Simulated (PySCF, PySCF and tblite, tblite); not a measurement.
# C₂H₈F₄O₄Si₃: conformers and averaged spectra

Which conformers does C₂H₈F₄O₄Si₃ (`C[Si](C)(O)O[Si](F)(F)O[Si](O)(F)F`) populate, and what do their averaged NMR parameters look like?

Computed with tblite 0.8.0 (tight binding) and PySCF 2.14.0 (DFT, with response routines of our own); each step states its level. Atoms count from 0 throughout.

## 1. The molecule as given

21 atoms, charge 0, multiplicity 1; geometry from: MMFF94s geometry.

Bonds of the start (Å): C0–H13 1.09, C0–H14 1.11, C0–H15 1.10, C0–Si1 1.86, C2–H16 1.09, C2–H17 1.10, C2–H18 1.10, O10–H20 0.96, O3–H19 0.99, O4–Si5 1.64, O8–Si9 1.62, Si1–C2 1.88, Si1–O3 1.67, Si1–O4 1.65, Si5–F6 1.60, Si5–F7 1.61, Si5–O8 1.64, Si9–F11 1.60, Si9–F12 1.59, Si9–O10 1.64.

## 2. GFN2-xTB relaxation, conformer 1

Job settings and geometry (Å):

```
{"job": {"xc": "GFN2-xTB", "basis": "xTB", "kind": "relax"}, "charge": 0, "multiplicity": 1}
C     -3.038000    -0.737800    -0.774200
Si    -1.372300    -0.496000     0.020900
C     -1.636400    -0.145600     1.852500
O     -0.459800    -1.880600    -0.151700
O     -0.549300     0.727100    -0.710900
Si     0.664900     1.799200    -0.447500
F      0.445500     3.083300    -1.381100
F      0.626000     2.259400     1.092000
O      2.143900     1.156800    -0.770100
Si     3.063600    -0.016300    -0.126600
O      4.030100     0.539500     1.080600
F      2.128500    -1.175200     0.465400
F      4.015900    -0.632800    -1.242500
H     -2.931300    -0.961100    -1.840700
H     -3.654100     0.180500    -0.674200
H     -3.591100    -1.559500    -0.290500
H     -0.691200    -0.035300     2.379100
H     -2.213200     0.779400     1.979600
H     -2.207500    -0.951300     2.326300
H      0.431100    -1.889200     0.271100
H      4.785700    -0.027700     1.273200
```

The run is started by

```bash
OMP_NUM_THREADS=1 python ens_run.py task.json out
```

One launch serves the whole session.

Standard output:

```text
step      E/eV     max force
  0   -1341.50538    2.466
  1   -1341.73295    0.714
  2   -1341.77943    0.424
  3   -1341.80363    0.405
  4   -1341.82370    0.325
  5   -1341.83809    0.324
  6   -1341.85730    0.414
  7   -1341.87217    0.345
  8   -1341.88345    0.262
  9   -1341.89160    0.199
 10   -1341.90104    0.306
 11   -1341.91093    0.329
 12   -1341.92102    0.303
 13   -1341.93006    0.207
 14   -1341.93661    0.243
 15   -1341.94090    0.260
 16   -1341.94430    0.165
 17   -1341.94691    0.129
 18   -1341.94944    0.101
 19   -1341.95166    0.144
 20   -1341.95339    0.105
 21   -1341.95479    0.092
 22   -1341.95613    0.082
 23   -1341.95737    0.114
 24   -1341.95827    0.086
 25   -1341.95883    0.059
 26   -1341.95939    0.057
 27   -1341.96017    0.092
 28   -1341.96109    0.104
 29   -1341.96186    0.068
 30   -1341.96238    0.039
 31   -1341.96238    0.039
 32   -1341.96260    0.034
 33   -1341.96326    0.032
 34   -1341.96337    0.028
 35   -1341.96376    0.030
 36   -1341.96401    0.054
 37   -1341.96430    0.045
 38   -1341.96454    0.034
 39   -1341.96478    0.037
 40   -1341.96500    0.034
 41   -1341.96525    0.041
 42   -1341.96551    0.040
 43   -1341.96575    0.038
 44   -1341.96596    0.038
 45   -1341.96620    0.041
 46   -1341.96652    0.044
 47   -1341.96693    0.044
 48   -1341.96736    0.044
 49   -1341.96771    0.038
 50   -1341.96796    0.034
 51   -1341.96817    0.033
 52   -1341.96838    0.030
 53   -1341.96859    0.028
 54   -1341.96879    0.030
 55   -1341.96898    0.033
 56   -1341.96916    0.031
 57   -1341.96934    0.030
 58   -1341.96953    0.039
 59   -1341.96975    0.039
 60   -1341.97000    0.043
 61   -1341.97026    0.040
 62   -1341.97051    0.040
 63   -1341.97076    0.036
 64   -1341.97105    0.036
 65   -1341.97136    0.042
 66   -1341.97160    0.031
 67   -1341.97174    0.020
 68   -1341.97183    0.017
 69   -1341.97189    0.024
 70   -1341.97198    0.028
 71   -1341.97211    0.025
 72   -1341.97224    0.020
 73   -1341.97234    0.021
 74   -1341.97244    0.023
 75   -1341.97260    0.029
 76   -1341.97284    0.034
 77   -1341.97317    0.038
 78   -1341.97349    0.041
 79   -1341.97370    0.041
 80   -1341.97388    0.033
 81   -1341.97404    0.027
 82   -1341.97429    0.039
 83   -1341.97446    0.036
 84   -1341.97471    0.035
 85   -1341.97493    0.037
 86   -1341.97520    0.025
 87   -1341.97541    0.025
 88   -1341.97557    0.027
 89   -1341.97570    0.053
 90   -1341.97581    0.031
 91   -1341.97597    0.021
 92   -1341.97616    0.022
 93   -1341.97627    0.025
 94   -1341.97638    0.026
 95   -1341.97655    0.022
 96   -1341.97667    0.024
 97   -1341.97676    0.022
 98   -1341.97683    0.019
 99   -1341.97691    0.019
100   -1341.97704    0.026
101   -1341.97721    0.028
102   -1341.97738    0.026
103   -1341.97751    0.021
104   -1341.97761    0.021
105   -1341.97771    0.029
106   -1341.97786    0.037
107   -1341.97803    0.034
108   -1341.97818    0.026
109   -1341.97835    0.029
110   -1341.97857    0.033
111   -1341.97876    0.033
112   -1341.97918    0.043
113   -1341.97979    0.033
114   -1341.97992    0.047
115   -1341.98027    0.051
116   -1341.98050    0.042
117   -1341.98121    0.037
118   -1341.98142    0.038
119   -1341.98209    0.058
120   -1341.98276    0.089
121   -1341.98353    0.077
122   -1341.98432    0.058
123   -1341.98416    0.166
124   -1341.98540    0.068
125   -1341.98589    0.043
126   -1341.98670    0.095
127   -1341.98717    0.053
128   -1341.98767    0.042
129   -1341.98807    0.041
130   -1341.98847    0.043
131   -1341.98895    0.038
132   -1341.98938    0.044
133   -1341.98958    0.072
134   -1341.99000    0.051
135   -1341.99038    0.055
136   -1341.99101    0.078
137   -1341.99158    0.072
138   -1341.99225    0.056
139   -1341.99298    0.062
140   -1341.99394    0.058
141   -1341.99472    0.069
142   -1341.99299    0.243
143   -1341.99589    0.064
144   -1341.99649    0.050
145   -1341.99732    0.042
146   -1341.99918    0.100
147   -1341.99972    0.070
148   -1342.00027    0.077
149   -1342.00149    0.072
150   -1342.00208    0.065
151   -1342.00275    0.055
152   -1342.00341    0.086
153   -1342.00439    0.113
154   -1342.00557    0.098
155   -1342.00635    0.055
156   -1342.00688    0.061
157   -1342.00731    0.051
158   -1342.00782    0.050
159   -1342.00838    0.075
160   -1342.00877    0.053
161   -1342.00909    0.045
162   -1342.00936    0.036
163   -1342.00989    0.060
164   -1342.01031    0.073
165   -1342.01091    0.068
166   -1342.01138    0.042
167   -1342.01181    0.041
168   -1342.01222    0.047
169   -1342.01270    0.054
170   -1342.01319    0.053
171   -1342.01370    0.056
172   -1342.01429    0.063
173   -1342.01511    0.085
174   -1342.01601    0.079
175   -1342.01681    0.063
176   -1342.01747    0.053
177   -1342.01810    0.061
178   -1342.01877    0.072
179   -1342.01946    0.067
180   -1342.01985    0.080
181   -1342.02039    0.050
182   -1342.02081    0.054
183   -1342.02137    0.064
184   -1342.02187    0.078
185   -1342.02235    0.046
186   -1342.02266    0.040
187   -1342.02293    0.036
188   -1342.02315    0.039
189   -1342.02335    0.033
190   -1342.02349    0.028
191   -1342.02360    0.021
192   -1342.02371    0.028
193   -1342.02382    0.026
194   -1342.02395    0.024
195   -1342.02410    0.022
196   -1342.02428    0.025
197   -1342.02446    0.024
198   -1342.02461    0.024
199   -1342.02473    0.025
200   -1342.02486    0.030
201   -1342.02499    0.024
202   -1342.02509    0.029
203   -1342.02517    0.024
204   -1342.02525    0.019
205   -1342.02535    0.018
206   -1342.02543    0.023
207   -1342.02551    0.024
208   -1342.02557    0.026
209   -1342.02563    0.019
210   -1342.02569    0.015
211   -1342.02574    0.016
212   -1342.02579    0.016
213   -1342.02584    0.014
214   -1342.02587    0.011
215   -1342.02590    0.014
216   -1342.02593    0.013
217   -1342.02595    0.016
218   -1342.02598    0.014
219   -1342.02600    0.009
220   -1342.02601    0.009
221   -1342.02603    0.012
222   -1342.02605    0.016
223   -1342.02608    0.015
224   -1342.02612    0.016
225   -1342.02616    0.015
226   -1342.02619    0.012
227   -1342.02623    0.013
228   -1342.02627    0.018
229   -1342.02633    0.018
230   -1342.02638    0.015
231   -1342.02642    0.020
232   -1342.02647    0.017
233   -1342.02652    0.018
234   -1342.02656    0.013
235   -1342.02660    0.020
236   -1342.02664    0.020
237   -1342.02668    0.018
238   -1342.02672    0.017
239   -1342.02674    0.013
240   -1342.02676    0.016
241   -1342.02679    0.017
242   -1342.02681    0.014
243   -1342.02682    0.009
244   -1342.02684    0.007
245   -1342.02685    0.007
246   -1342.02686    0.007
247   -1342.02687    0.007
248   -1342.02688    0.006
249   -1342.02689    0.010
250   -1342.02691    0.011
251   -1342.02693    0.011
252   -1342.02696    0.013
253   -1342.02698    0.013
254   -1342.02701    0.010
255   -1342.02704    0.010
256   -1342.02706    0.014
257   -1342.02708    0.012
258   -1342.02710    0.010
259   -1342.02712    0.008
260   -1342.02713    0.006
261   -1342.02714    0.006
262   -1342.02715    0.009
263   -1342.02716    0.008
264   -1342.02717    0.006
265   -1342.02718    0.004
```

Wall time 2.9 s (1 thread of Arm Neoverse V2, shared host).

The energy fell by 0.522 eV, and the atoms moved 0.86 Å (root mean square).

**GFN2-xTB relaxation, conformer 2**

Job settings and geometry (Å):

```
{"job": {"xc": "GFN2-xTB", "basis": "xTB", "kind": "relax"}, "charge": 0, "multiplicity": 1}
C     -0.540300    -0.802400     1.812000
Si    -1.005500    -1.442500     0.101500
C     -0.142700    -3.099200    -0.138700
O     -2.655600    -1.622900    -0.006800
O     -0.572400    -0.356500    -1.053400
Si     0.791500     0.361400    -1.642900
F      1.925600    -0.756500    -1.812200
F      0.486500     1.018800    -3.060100
O      1.354700     1.511500    -0.619500
Si     0.904600     3.040200    -0.250600
O      1.770600     3.623200     1.021800
F      1.162100     4.010200    -1.492200
F     -0.641100     3.079300     0.159700
H     -0.875500    -1.495700     2.587200
H     -1.027700     0.177300     1.997500
H      0.531000    -0.671400     1.918800
H      0.935400    -2.989200    -0.058400
H     -0.482400    -3.824800     0.609600
H     -0.384500    -3.499200    -1.124900
H     -3.154800    -0.815100    -0.149300
H      1.611700     4.570500     1.200400
```

Standard output:

```text
step      E/eV     max force
  0   -1341.47174    2.479
  1   -1341.66073    0.640
  2   -1341.70351    0.443
  3   -1341.72889    0.399
  4   -1341.74470    0.309
  5   -1341.76037    0.318
  6   -1341.77718    0.420
  7   -1341.79250    0.380
  8   -1341.80449    0.262
  9   -1341.81375    0.221
 10   -1341.82240    0.246
 11   -1341.82924    0.240
 12   -1341.83461    0.194
 13   -1341.83909    0.168
 14   -1341.84292    0.225
 15   -1341.84677    0.252
 16   -1341.85052    0.168
 17   -1341.85357    0.105
 18   -1341.85573    0.087
 19   -1341.85707    0.082
 20   -1341.85806    0.074
 21   -1341.85919    0.083
 22   -1341.86080    0.119
 23   -1341.86303    0.171
 24   -1341.86540    0.147
 25   -1341.86724    0.097
 26   -1341.86865    0.088
 27   -1341.87018    0.145
 28   -1341.87191    0.169
 29   -1341.87327    0.119
 30   -1341.87401    0.051
 31   -1341.87448    0.051
 32   -1341.87506    0.079
 33   -1341.87587    0.103
 34   -1341.87661    0.073
 35   -1341.87702    0.039
 36   -1341.87702    0.039
 37   -1341.87718    0.035
 38   -1341.87776    0.040
 39   -1341.87790    0.035
 40   -1341.87810    0.026
 41   -1341.87823    0.030
 42   -1341.87850    0.045
 43   -1341.87882    0.056
 44   -1341.87916    0.050
 45   -1341.87942    0.034
 46   -1341.87966    0.040
 47   -1341.88001    0.054
 48   -1341.88051    0.054
 49   -1341.88102    0.045
 50   -1341.88138    0.034
 51   -1341.88165    0.034
 52   -1341.88196    0.053
 53   -1341.88239    0.057
 54   -1341.88295    0.051
 55   -1341.88358    0.057
 56   -1341.88425    0.055
 57   -1341.88492    0.059
 58   -1341.88556    0.057
 59   -1341.88616    0.052
 60   -1341.88674    0.050
 61   -1341.88729    0.059
 62   -1341.88788    0.069
 63   -1341.88858    0.062
 64   -1341.88946    0.070
 65   -1341.89063    0.086
 66   -1341.89185    0.093
 67   -1341.89260    0.143
 68   -1341.89351    0.067
 69   -1341.89448    0.056
 70   -1341.89618    0.117
 71   -1341.89731    0.119
 72   -1341.89877    0.067
 73   -1341.89977    0.065
 74   -1341.90098    0.107
 75   -1341.90237    0.148
 76   -1341.90357    0.123
 77   -1341.90422    0.060
 78   -1341.90440    0.054
 79   -1341.90489    0.076
 80   -1341.90531    0.060
 81   -1341.90659    0.049
 82   -1341.90709    0.063
 83   -1341.90762    0.059
 84   -1341.90806    0.046
 85   -1341.90864    0.034
 86   -1341.90886    0.029
 87   -1341.90902    0.025
 88   -1341.90918    0.024
 89   -1341.90938    0.034
 90   -1341.90956    0.038
 91   -1341.90967    0.025
 92   -1341.90974    0.017
 93   -1341.90982    0.017
 94   -1341.90990    0.025
 95   -1341.90997    0.023
 96   -1341.91002    0.017
 97   -1341.91007    0.020
 98   -1341.91014    0.027
 99   -1341.91025    0.043
100   -1341.91040    0.046
101   -1341.91056    0.029
102   -1341.91069    0.026
103   -1341.91080    0.025
104   -1341.91095    0.041
105   -1341.91113    0.044
106   -1341.91132    0.029
107   -1341.91145    0.025
108   -1341.91154    0.026
109   -1341.91166    0.031
110   -1341.91184    0.037
111   -1341.91207    0.032
112   -1341.91227    0.026
113   -1341.91242    0.027
114   -1341.91255    0.030
115   -1341.91277    0.033
116   -1341.91309    0.040
117   -1341.91341    0.035
118   -1341.91359    0.021
119   -1341.91368    0.033
120   -1341.91374    0.032
121   -1341.91383    0.023
122   -1341.91415    0.018
123   -1341.91427    0.021
124   -1341.91439    0.026
125   -1341.91449    0.028
126   -1341.91464    0.028
127   -1341.91484    0.029
128   -1341.91507    0.036
129   -1341.91532    0.033
130   -1341.91556    0.028
131   -1341.91573    0.032
132   -1341.91591    0.034
133   -1341.91613    0.033
134   -1341.91633    0.031
135   -1341.91652    0.028
136   -1341.91673    0.034
137   -1341.91697    0.039
138   -1341.91725    0.038
139   -1341.91755    0.038
140   -1341.91781    0.039
141   -1341.91803    0.038
142   -1341.91828    0.044
143   -1341.91867    0.051
144   -1341.91939    0.079
145   -1341.92071    0.103
146   -1341.92259    0.123
147   -1341.92415    0.091
148   -1341.92331    0.192
149   -1341.92550    0.065
150   -1341.92600    0.051
151   -1341.92743    0.165
152   -1341.92907    0.101
153   -1341.92969    0.059
154   -1341.93051    0.051
155   -1341.93104    0.040
156   -1341.93157    0.040
157   -1341.93213    0.049
158   -1341.93265    0.048
159   -1341.93327    0.058
160   -1341.93398    0.057
161   -1341.93497    0.058
162   -1341.93579    0.071
163   -1341.93670    0.072
164   -1341.93753    0.060
165   -1341.93836    0.050
166   -1341.93916    0.054
167   -1341.93991    0.071
168   -1341.94059    0.052
169   -1341.94122    0.076
170   -1341.94182    0.044
171   -1341.94245    0.049
172   -1341.94294    0.074
173   -1341.94340    0.059
174   -1341.94400    0.060
175   -1341.94494    0.082
176   -1341.94643    0.117
177   -1341.94881    0.151
178   -1341.95286    0.161
179   -1341.95626    0.204
180   -1341.95696    0.499
181   -1341.96180    0.216
182   -1341.96483    0.118
183   -1341.96712    0.112
184   -1341.97077    0.216
185   -1341.97221    0.164
186   -1341.97370    0.083
187   -1341.97536    0.080
188   -1341.97677    0.111
189   -1341.97776    0.075
190   -1341.97856    0.076
191   -1341.97926    0.075
192   -1341.97995    0.066
193   -1341.98054    0.045
194   -1341.98092    0.045
195   -1341.98145    0.054
196   -1341.98212    0.066
197   -1341.98276    0.052
198   -1341.98320    0.037
199   -1341.98348    0.040
200   -1341.98369    0.038
201   -1341.98390    0.027
202   -1341.98408    0.029
203   -1341.98423    0.033
204   -1341.98439    0.029
205   -1341.98454    0.032
206   -1341.98472    0.029
207   -1341.98493    0.040
208   -1341.98515    0.039
209   -1341.98541    0.037
210   -1341.98574    0.042
211   -1341.98608    0.058
212   -1341.98642    0.067
213   -1341.98672    0.052
214   -1341.98702    0.048
215   -1341.98741    0.060
216   -1341.98793    0.066
217   -1341.98841    0.077
218   -1341.98893    0.045
219   -1341.98942    0.072
220   -1341.98975    0.058
221   -1341.99009    0.059
222   -1341.99067    0.068
223   -1341.99149    0.055
224   -1341.99200    0.049
225   -1341.99239    0.077
226   -1341.99307    0.060
227   -1341.99364    0.071
228   -1341.99420    0.037
229   -1341.99468    0.039
230   -1341.99502    0.045
231   -1341.99529    0.050
232   -1341.99562    0.037
233   -1341.99593    0.045
234   -1341.99630    0.045
235   -1341.99665    0.037
236   -1341.99694    0.034
237   -1341.99721    0.028
238   -1341.99747    0.035
239   -1341.99768    0.035
240   -1341.99790    0.030
241   -1341.99811    0.027
242   -1341.99832    0.029
243   -1341.99855    0.042
244   -1341.99885    0.041
245   -1341.99917    0.031
246   -1341.99950    0.044
247   -1341.99966    0.041
248   -1341.99985    0.041
249   -1341.99999    0.034
250   -1342.00017    0.036
251   -1342.00027    0.031
252   -1342.00038    0.032
253   -1342.00048    0.032
254   -1342.00065    0.034
255   -1342.00094    0.049
256   -1342.00136    0.051
257   -1342.00181    0.046
258   -1342.00217    0.062
259   -1342.00218    0.194
260   -1342.00274    0.046
261   -1342.00312    0.057
262   -1342.00380    0.109
263   -1342.00401    0.063
264   -1342.00418    0.036
265   -1342.00455    0.125
266   -1342.00480    0.061
267   -1342.00507    0.030
268   -1342.00536    0.035
269   -1342.00560    0.042
270   -1342.00584    0.045
271   -1342.00620    0.057
272   -1342.00668    0.056
273   -1342.00713    0.054
274   -1342.00737    0.109
275   -1342.00724    0.174
276   -1342.00797    0.034
277   -1342.00823    0.050
278   -1342.00868    0.095
279   -1342.00921    0.055
280   -1342.00969    0.054
281   -1342.00994    0.032
282   -1342.01007    0.041
283   -1342.01023    0.030
284   -1342.01046    0.026
285   -1342.01057    0.029
286   -1342.01075    0.030
287   -1342.01094    0.037
288   -1342.01113    0.037
289   -1342.01127    0.030
290   -1342.01139    0.027
291   -1342.01148    0.021
292   -1342.01155    0.021
293   -1342.01163    0.027
294   -1342.01173    0.022
295   -1342.01185    0.020
296   -1342.01198    0.022
297   -1342.01206    0.022
298   -1342.01213    0.029
299   -1342.01222    0.026
300   -1342.01233    0.031
301   -1342.01244    0.023
302   -1342.01253    0.033
303   -1342.01261    0.023
304   -1342.01270    0.026
305   -1342.01281    0.024
306   -1342.01289    0.026
307   -1342.01300    0.025
308   -1342.01310    0.024
309   -1342.01321    0.024
310   -1342.01330    0.031
311   -1342.01340    0.058
312   -1342.01352    0.038
313   -1342.01375    0.037
314   -1342.01386    0.039
315   -1342.01406    0.050
316   -1342.01426    0.038
317   -1342.01452    0.051
318   -1342.01478    0.037
319   -1342.01497    0.095
320   -1342.01527    0.035
321   -1342.01556    0.032
322   -1342.01593    0.044
323   -1342.01617    0.050
324   -1342.01648    0.054
325   -1342.01675    0.053
326   -1342.01704    0.054
327   -1342.01740    0.046
328   -1342.01773    0.044
329   -1342.01800    0.040
330   -1342.01828    0.039
331   -1342.01855    0.031
332   -1342.01883    0.056
333   -1342.01902    0.097
334   -1342.01943    0.044
335   -1342.01980    0.068
336   -1342.02015    0.057
337   -1342.02043    0.062
338   -1342.02076    0.036
339   -1342.02103    0.041
340   -1342.02130    0.052
341   -1342.02153    0.046
342   -1342.02175    0.032
343   -1342.02200    0.048
344   -1342.02231    0.058
345   -1342.02265    0.070
346   -1342.02299    0.061
347   -1342.02324    0.061
348   -1342.02346    0.040
349   -1342.02369    0.038
350   -1342.02397    0.069
351   -1342.02405    0.103
352   -1342.02429    0.027
353   -1342.02446    0.023
354   -1342.02479    0.035
355   -1342.02499    0.028
356   -1342.02518    0.039
357   -1342.02532    0.050
358   -1342.02551    0.038
359   -1342.02562    0.037
360   -1342.02577    0.036
361   -1342.02592    0.024
362   -1342.02605    0.027
363   -1342.02621    0.031
364   -1342.02641    0.035
365   -1342.02664    0.045
366   -1342.02688    0.035
367   -1342.02711    0.052
368   -1342.02724    0.060
369   -1342.02745    0.033
370   -1342.02761    0.033
371   -1342.02784    0.039
372   -1342.02809    0.027
373   -1342.02830    0.032
374   -1342.02843    0.029
375   -1342.02859    0.031
376   -1342.02871    0.033
377   -1342.02884    0.025
378   -1342.02895    0.028
379   -1342.02904    0.024
380   -1342.02912    0.014
381   -1342.02919    0.018
382   -1342.02925    0.025
383   -1342.02933    0.026
384   -1342.02941    0.021
385   -1342.02948    0.017
386   -1342.02953    0.013
387   -1342.02957    0.013
388   -1342.02961    0.011
389   -1342.02964    0.008
390   -1342.02966    0.012
391   -1342.02967    0.013
392   -1342.02969    0.019
393   -1342.02971    0.013
394   -1342.02973    0.019
395   -1342.02975    0.011
396   -1342.02977    0.010
397   -1342.02979    0.008
398   -1342.02982    0.008
399   -1342.02984    0.008
400   -1342.02985    0.007
401   -1342.02986    0.005
402   -1342.02987    0.005
403   -1342.02987    0.004
```

Run time: 4.5 s. Hardware: 1 thread of Arm Neoverse V2, shared host.

The energy fell by 0.558 eV, and the atoms moved 1.07 Å (root mean square).

(Continued in part 2 of 4.)
